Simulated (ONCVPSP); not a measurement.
**Pseudopotential generation for Te: ONCV, PBE**

Do these settings give a usable potential? It is generated, then checked for transferability, scattering, ghosts and hardness.

The numbers are computed with ONCVPSP 4.0.1.1 (patched build) (PBE, scalar-relativistic, spin-unpolarised reference atom).

### Step 1. Settings

Typed settings, in words:

* element: tellurium (Te, Z = 52)
* type: optimised norm-conserving Vanderbilt (ONCV)
* frozen core: [Kr] 4d10
* valence charge: 6
* reference configuration: 5s2 5p3 (charge +1)
* partial waves: 5s: rc 1.80 bohr, ncon 3, nbas 8, qcut 3.7 1/bohr, 1 projector; 5p: rc 2.00 bohr, ncon 3, nbas 6, qcut 4.7 1/bohr, 1 projector
* local potential: polynomial inside 1.15 bohr (lpopt 4, dvloc0 -1 Ha)
* core correction: Teter function, fcfact 5.25, rcfact 1.25

The outer shells as boxes (Hund's rule for the drawing; the calculation is spin-unpolarised):

```
[Kr] core
4d [↑↓][↑↓][↑↓][↑↓][↑↓]
5s [↑↓]
5p [↑ ][↑ ][↑ ]
```

An earlier all-electron run gives the scale for the radii.

All-electron outer shells of the reference configuration (PBE, scalar-relativistic, ld1.x):

```tsv
shell	level (eV)	outermost node (bohr)	outermost maximum (bohr)
4p	-123.46	0.38	0.74
4d	-50.68	0.36	0.81
5s	-23.44	0.91	1.77
5p	-13.68	1.00	2.11
```

### Step 2. Generating the potential

File Te.dat:

```
# ATOM AND REFERENCE CONFIGURATION
# atsym  z   nc   nv     iexc    psfile
  Te 52.00    9    2        4      upf
#
#   n    l    f
    1    0    2.00
    2    0    2.00
    2    1    6.00
    3    0    2.00
    3    1    6.00
    3    2   10.00
    4    0    2.00
    4    1    6.00
    4    2   10.00
    5    0    2.00
    5    1    3.00
#
# PSEUDOPOTENTIAL AND OPTIMIZATION
# lmax
    1
#
#   l,   rc,      ep,       ncon, nbas, qcut
    0    1.80    0.00    3    8    3.70
    1    2.00    0.00    3    6    4.70
#
# LOCAL POTENTIAL
# lloc, lpopt,  rc(5),   dvloc0
    4    4    1.15   -1.00
#
# VANDERBILT-KLEINMAN-BYLANDER PROJECTORs
# l, nproj, debl
    0    1    2.60
    1    1    1.10
#
# MODEL CORE CHARGE
# icmod, fcfact, rcfact
    3    5.25    1.25
#
# LOG DERIVATIVE ANALYSIS
# epsh1, epsh2, depsh
   -2.00    5.00    0.02
#
# OUTPUT GRID
# rlmax, drl
    6.00    0.01
#
# TEST CONFIGURATIONS
# ncnf
    4
# nvcnf
#   n    l    f
    2
    5    0    2.00
    5    1    4.00
#
    2
    5    0    2.00
    5    1    2.00
#
    2
    5    0    2.00
    5    1    1.00
#
    2
    5    0    0.00
    5    1    6.00
#
```

On the command line:

```bash
$ oncvpsp.x < Te.dat > Te.out
```

What the program wrote to Te.out (without the consistency checks and plot data):

```text
ONCVPSP  (Optimized Norm-Conservinng Vanderbilt PSeudopotential)
scalar-relativistic version 4.0.1.1, modified

#   n    l    f        energy (Ha)
    1    0    2.00    -1.1626919E+03
    2    0    2.00    -1.7858157E+02
    2    1    6.00    -1.6034125E+02
    3    0    2.00    -3.5805954E+01
    3    1    6.00    -2.9877343E+01
    3    2   10.00    -2.0915683E+01
    4    0    2.00    -6.3738603E+00
    4    1    6.00    -4.5370239E+00
    4    2   10.00    -1.8623316E+00
    5    0    2.00    -8.6152193E-01
    5    1    3.00    -5.0283714E-01

Reference configufation results
  iterations    26
  all-electron total energy (Ha)   -6.79412405D+03

Begin loop to  construct optimized pseudo wave functions
and semi-local pseudopoentials for all angular momenta

Calculating optimized projector #   1

 for l=   0

    Fraction of norm inside rc  0.399294
    Optimizing pswf for qcut=   3.71 a_B^-1,  ecut=   6.88 Ha
    Residual kinetic energy error=  1.70D-03 Ha

    Energy error per electron        Cutoff
         Ha          eV             Ha
         0.01000     0.27211        5.20
         0.00100     0.02721        7.97
         0.00010     0.00272       51.63
         0.00001     0.00027       82.14

Calculating optimized projector #   1

 for l=   1

    Fraction of norm inside rc  0.312653
    Optimizing pswf for qcut=   4.69 a_B^-1,  ecut=  11.00 Ha
    Residual kinetic energy error=  3.07D-05 Ha

    Energy error per electron        Cutoff
         Ha          eV             Ha
         0.01000     0.27211        4.79
         0.00100     0.02721        7.97
         0.00010     0.00272        9.99
         0.00001     0.00027       16.06

Construct Vanderbilt / Kleinmman-Bylander projectors

Model core correction analysis
  based on d2Exc/dn_idn_j

d2excae - all-electron derivatives

   -2.693732D-02   -2.333111D-02
   -2.333029D-02   -2.508021D-02

d2excps - pseudofunction derivatives with no core correction

   -3.690541D-02   -2.802613D-02
   -2.802812D-02   -2.719191D-02

rms 2nd derivative error    6.081422E-03

rmatch, rhocmatch    1.6319    0.9286

Teter function model core charge with specified parameters

d2excps - pseudofunction derivatives with core correction

   -2.802716D-02   -2.376875D-02
   -2.376840D-02   -2.518370D-02

rms 2nd derivative error    6.288757E-04

Pseudoatom total energy   -7.795163

Diagnostic tests using Vanderbilt-Kleinman-Bylander pseudopotentials
  1 or more projectors used as specified by nproj input data

   l    rcore       rmatch      e in        delta e   norm test  slope test

   0   1.8066229   1.8614759  -0.8615219   0.0000588   1.0000208   1.0008999

   1   2.0000147   2.0607395  -0.5028371   0.0000014   1.0000044   0.9998710

 Testing for bound ghosts
   n   l    E NL Schr. Eq   E Basis Diag.   E Cutoff

       0                       -4.675471     57.20  WARNING - GHOST(-)
   1   0       -0.861463       -0.860060     57.20

       1                       -0.752874     24.29  WARNING - GHOST(-)
   2   1       -0.502836       -0.499070     24.29

 Testing for highly-localized positive-energy ghosts
       l    <radius>/rc     E Basis Diag.   E Cutoff

Test configuration 0

   n   l     f        eae           eps        diff
   1   0  2.0000-1162.69189848
   2   0  2.0000 -178.58157394
   2   1  6.0000 -160.34125294
   3   0  2.0000  -35.80595409
   3   1  6.0000  -29.87734254
   3   2 10.0000  -20.91568308
   4   0  2.0000   -6.37386034
   4   1  6.0000   -4.53702394
   4   2 10.0000   -1.86233163
   5   0  2.0000   -0.86152193   -0.86146311    5.88D-05
   5   1  3.0000   -0.50283714   -0.50283573    1.41D-06

    Total energies and differences
      AE_ref= -6.79412405D+03  AE_tst= -6.79412405D+03  dif=  0.00D+00
      PS_ref= -7.79516336D+00  PS_tst= -7.79516336D+00  dif= -1.15D-14
      PSP excitation error=  1.15D-14

Test configuration 1

   n   l     f        eae           eps        diff
   1   0  2.0000-1162.35542702
   2   0  2.0000 -178.24669001
   2   1  6.0000 -160.00617970
   3   0  2.0000  -35.47180848
   3   1  6.0000  -29.54318162
   3   2 10.0000  -20.58152409
   4   0  2.0000   -6.04114043
   4   1  6.0000   -4.20445660
   4   2 10.0000   -1.53071796
   5   0  2.0000   -0.55523108   -0.55131581    3.92D-03
   5   1  4.0000   -0.21877984   -0.21669150    2.09D-03

    Total energies and differences
      AE_ref= -6.79412405D+03  AE_tst= -6.79448158D+03  dif= -3.58D-01
      PS_ref= -7.79516336D+00  PS_tst= -8.15177305D+00  dif= -3.57D-01
      PSP excitation error= -9.22D-04

Test configuration 2

psatom: WARNING lschvkbb convergence error n,l,iter=   2   1  29
ea(ii),et,emin,emax -6.596867E-01 -6.661040E-01 -6.661040E-01 -6.661040E-01
run_config: WARNING for fully non-local PS atom, stg. 1
 WARNING no output for configuration 3

Test configuration 3

psatom: WARNING lschvkbb convergence error n,l,iter=   2   1  16
ea(ii),et,emin,emax -6.544141E-01 -6.682496E-01 -6.682496E-01 -6.682496E-01
run_config: WARNING for fully non-local PS atom, stg. 1
 WARNING no output for configuration 4

Test configuration 4

   n   l     f        eae           eps        diff
   1   0  2.0000-1162.45868572
   2   0  2.0000 -178.34831395
   2   1  6.0000 -160.10742993
   3   0  2.0000  -35.57488871
   3   1  6.0000  -29.64619061
   3   2 10.0000  -20.68444024
   4   0  2.0000   -6.14296498
   4   1  6.0000   -4.30547135
   4   2 10.0000   -1.62744425
   5   1  6.0000   -0.25810108   -0.25920713   -1.11D-03

    Total energies and differences
      AE_ref= -6.79412405D+03  AE_tst= -6.79379430D+03  dif=  3.30D-01
      PS_ref= -7.79516336D+00  PS_tst= -7.46429610D+00  dif=  3.31D-01
      PSP excitation error= -1.12D-03
```

Wall time 3 s (1 thread of Neoverse-N1, shared host).

All-electron and pseudo partial waves u(r) = r·R(r), from the program's wave files:

```csv
r (bohr),5s AE,5s PS
0.100,-0.1492,0.0049
0.200,0.2283,0.0136
0.300,0.1918,0.0292
0.400,-0.0965,0.0532
0.500,-0.3313,0.0868
0.600,-0.4119,0.1306
0.700,-0.3537,0.1852
0.800,-0.2086,0.2501
0.900,-0.0246,0.3231
1.000,0.1638,0.4007
1.100,0.3364,0.4789
1.200,0.4831,0.5542
1.300,0.6006,0.6249
1.400,0.6890,0.6890
1.500,0.7512,0.7440
1.600,0.7903,0.7854
1.700,0.8101,0.8090
1.800,0.8139,0.8139
1.900,0.8049,0.8049
2.000,0.7859,0.7859
2.100,0.7591,0.7591
2.200,0.7268,0.7268
2.300,0.6905,0.6906
2.400,0.6518,0.6518
2.500,0.6117,0.6118
2.600,0.5713,0.5713
```

Densities times 4π (e/bohr³); a dash where the program caps the true core:

```csv
r (bohr),pseudo valence,true core,model core
0.100,0.005395,–,4.838
0.300,0.02587,–,4.552
0.500,0.08666,–,4.028
0.700,0.2097,–,3.345
0.900,0.4016,–,2.603
1.100,0.6208,–,1.89
1.300,0.8028,4.485,1.275
1.500,0.9038,1.729,0.7939
1.700,0.8878,0.6761,0.4519
1.900,0.7681,0.2698,0.232
2.100,0.6127,0.1096,0.1053
2.300,0.4636,0.04526,0.04082
2.500,0.3385,0.0189,0.01272
```

### Step 3. The configuration tests of the same run

2 tests gave no usable energy difference (5s2 5p2; 5s2 5p1).

Excitation and ionisation energies from 5s2 5p3, with the error of the potential.

| valence configuration | charge | ΔE all-electron (eV) | error AE − PS (meV) |
| --- | --- | --- | --- |
| 5s2 5p4 | 0 | -9.729 | -25 |
| 5s0 5p6 | 0 | 8.973 | -30 |

### Step 4. Does it scatter like the atom?

Taken from the files of the generation run. The phase is arctan(r·R′/R) of the radial function R, unwrapped, with energies in Ha. A pole is an energy at which the radial function vanishes at the test radius. The pseudo phase is shifted by a multiple of π to meet the all-electron one at the reference energy. Levels narrower than the energy grid can be missing from the poles. The last column is the largest difference on the grid between −0.5 and +0.5 Ha.

| channel | radius (bohr) | reference (Ha) | poles AE | poles PS | window around the reference with phases within 0.05 rad (Ha) | largest difference near zero (rad) |
| --- | --- | --- | --- | --- | --- | --- |
| s | 1.83 | -0.86 | 1.75 | 1.39 | below 1.8 | 0.011 |
| p | 2.02 | -0.50 | 1.74 | -0.75, 1.84 | -0.7 to 4.0 | 0.012 |

Phases (rad) along the scan:

```csv
E (Ha),p AE,p PS,s AE,s PS
-1.98,1.074,4.185,0.691,0.676
-1.62,0.928,4.026,0.283,0.270
-1.26,0.647,3.721,-0.316,-0.321
-0.90,0.083,3.112,-0.815,-0.815
-0.54,-0.630,-0.629,-1.100,-1.101
-0.18,-1.052,-1.044,-1.261,-1.266
0.18,-1.262,-1.250,-1.362,-1.371
0.54,-1.380,-1.368,-1.431,-1.445
0.90,-1.457,-1.445,-1.483,-1.503
1.26,-1.512,-1.501,-1.524,-1.553
1.62,-1.557,-1.546,-1.559,-1.601
1.98,-1.596,-1.586,-1.590,-1.654
2.34,-1.633,-1.624,-1.620,-1.721
2.70,-1.672,-1.665,-1.649,-1.828
3.06,-1.717,-1.713,-1.680,-2.067
3.42,-1.774,-1.777,-1.715,-2.946
3.78,-1.856,-1.880,-1.758,-4.087
4.14,-1.997,-2.086,-1.813,-4.399
4.50,-2.300,-2.663,-1.891,-4.519
4.86,-3.052,-3.756,-2.015,-4.584
```

### Step 5. Plane-wave cutoff and ghosts

Read off the output, the cutoffs (Ha) at which the residual kinetic energy of the hardest occupied pseudo-wave falls to 1 and 0.1 mHa per electron: 8.0 Ha and 52 Ha.

The program's own ghost test: GHOST(-) flagged for s at -127.2 eV, p at -20.5 eV; no localised positive-energy state flagged.

Cutoff (Ha) at which the first wave of each channel reaches a given error (Ha per electron):

```csv
error,s,p
1.0e-02,5.2,4.8
3.2e-03,6.4,6.6
1.0e-03,8.0,8.0
3.2e-04,22.2,9.0
1.0e-04,51.6,10.0
3.2e-05,60.1,11.6
1.0e-05,82.1,16.1
```

### Step 6. Outcome

```
                                                quantity                                    value
  cutoffs for 1 and 0.1 mHa per electron, occupied waves                         8.0 Ha and 52 Ha
                                            bound ghosts          s at -127.23 eV, p at -20.49 eV
                                          GHOST(+) flags                       none at low energy
                            largest test error (AE − PS)  -30 meV, for 5s0 5p6 (2 tests unsolved)
largest phase difference near zero energy, channels read                                0.012 rad
 rms error of d²Exc/dn², without and with the model core                        6.08 and 0.63 mHa
```

**Reading.** It has a bound ghost (s, p), a state that the atom doesn't have, and that rules the file out. The worst unpolarised test, 5s0 5p6, is off by 30 meV on 9.0 eV; by total energies transferability rates as fair where solved. Of the tests 2 gave no usable energy difference, which is a warning in itself. It counts as soft on the atom at that tolerance, with 8.0 Ha needed at the looser tolerance. The tighter tolerance needs 52 Ha, and converged work needs a cutoff nearer that. Near zero energy the phases of the channels with partial waves agree within 0.012 rad. The pseudo curves have a pole with no partner nearby in the atom's: p at -0.75 Ha. These are tests on the free atom; a crystal test is still owed.
